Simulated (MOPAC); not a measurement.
# BSiN2H4F (SMILES NB1N[SiH]1F): an attempt with MOPAC

Aim: the energy of BSiN2H4F.

The calculation is run with MOPAC 23.2.5.

4 further runs of the same task are left out: 4 set aside as unsound or not needed.

**1. The system as given**

The species is BSiN2H4F (9 atoms), meant as a singlet with charge 0. As SMILES, `NB1N[SiH]1F`. The coordinates come from a GFN2-xTB relaxation.

Bond lengths: N1–B2 1.388 Å, B2–N3 1.402 Å, B2–Si4 1.895 Å, N3–Si4 1.760 Å, Si4–F5 1.633 Å, N1–H6 1.006 Å, N1–H7 1.004 Å, N3–H8 1.007 Å, Si4–H9 1.453 Å. Some angles: N1–B2–N3 137.2°, N1–B2–Si4 160.4°, N3–B2–Si4 62.4°, B2–N3–Si4 72.6°, B2–Si4–N3 44.9°, B2–Si4–F5 122.1°, N3–Si4–F5 111.3°, B2–N1–H6 122.6°, B2–N1–H7 124.2°, B2–N3–H8 140.6°.

**2. The run**

bfh4n2si.mop reads:

```
PM7- ITRY=69 EPS=1.88 1SCF AM1 AUX(PRECISION=6) T=10M THREADS=1
BFH4N2Si charge 0

N 0.897590 1 0.492210 1 -1.545890 1
B 0.241620 1 0.185440 1 -0.361830 1
N 0.091310 1 -0.932820 1 0.470290 1
Si -0.838710 1 0.380420 1 1.182550 1
F -2.437490 1 0.049760 1 1.171110 1
H 1.438730 1 -0.184690 1 -2.056660 1
H 0.862560 1 1.389390 1 -1.994630 1
H 0.355240 1 -1.903110 1 0.524320 1
H -0.610860 1 0.523390 1 2.610760 1
```

On the command line:

```sh
mopac bfh4n2si.mop
```

bfh4n2si.out:

```text
MOPAC v23.2.5
AM1 CALCULATION RESULTS

 *  AM1        - The AM1 Hamiltonian to be used
 *  PM7        - The PM7 Hamiltonian to be used
 *  EPS=1.88   - USE COSMO IMPLICIT SOLVATION MODEL
 *  1SCF       - DO 1 SCF AND THEN STOP
 *  THREADS=1  - MULTI-THREADING NOT USED
 *  ITRY=      - DO A MAXIMUM OF    69 ITERATIONS FOR SCF
 *  AUX        - OUTPUT AUXILIARY INFORMATION

           ONLY ONE OF MNDO, MNDOD, AM1, PM3, RM1, PM6, PM7, PM8, AND INDO ALLOWED

          IMPOSSIBLE OPTION REQUESTED
 *
 *  Errors detected in keywords.  Job stopped here to avoid wasting time.
 *

 *                                                                            *
 *     Error and normal termination messages reported in this calculation     *
 *                                                                            *
 * IMPOSSIBLE OPTION REQUESTED                                                *
 * JOB ENDED NORMALLY                                                         *
 *                                                                            *

 TOTAL JOB TIME:             0.00 SECONDS

 == MOPAC DONE ==
```

It took 0.04 s on 1 thread of AMD EPYC 7R43 (Zen 3), shared host.

**3. What went wrong**

The input was rejected.

The log says `IMPOSSIBLE OPTION REQUESTED`. The fault: the input asks for two things that clash.
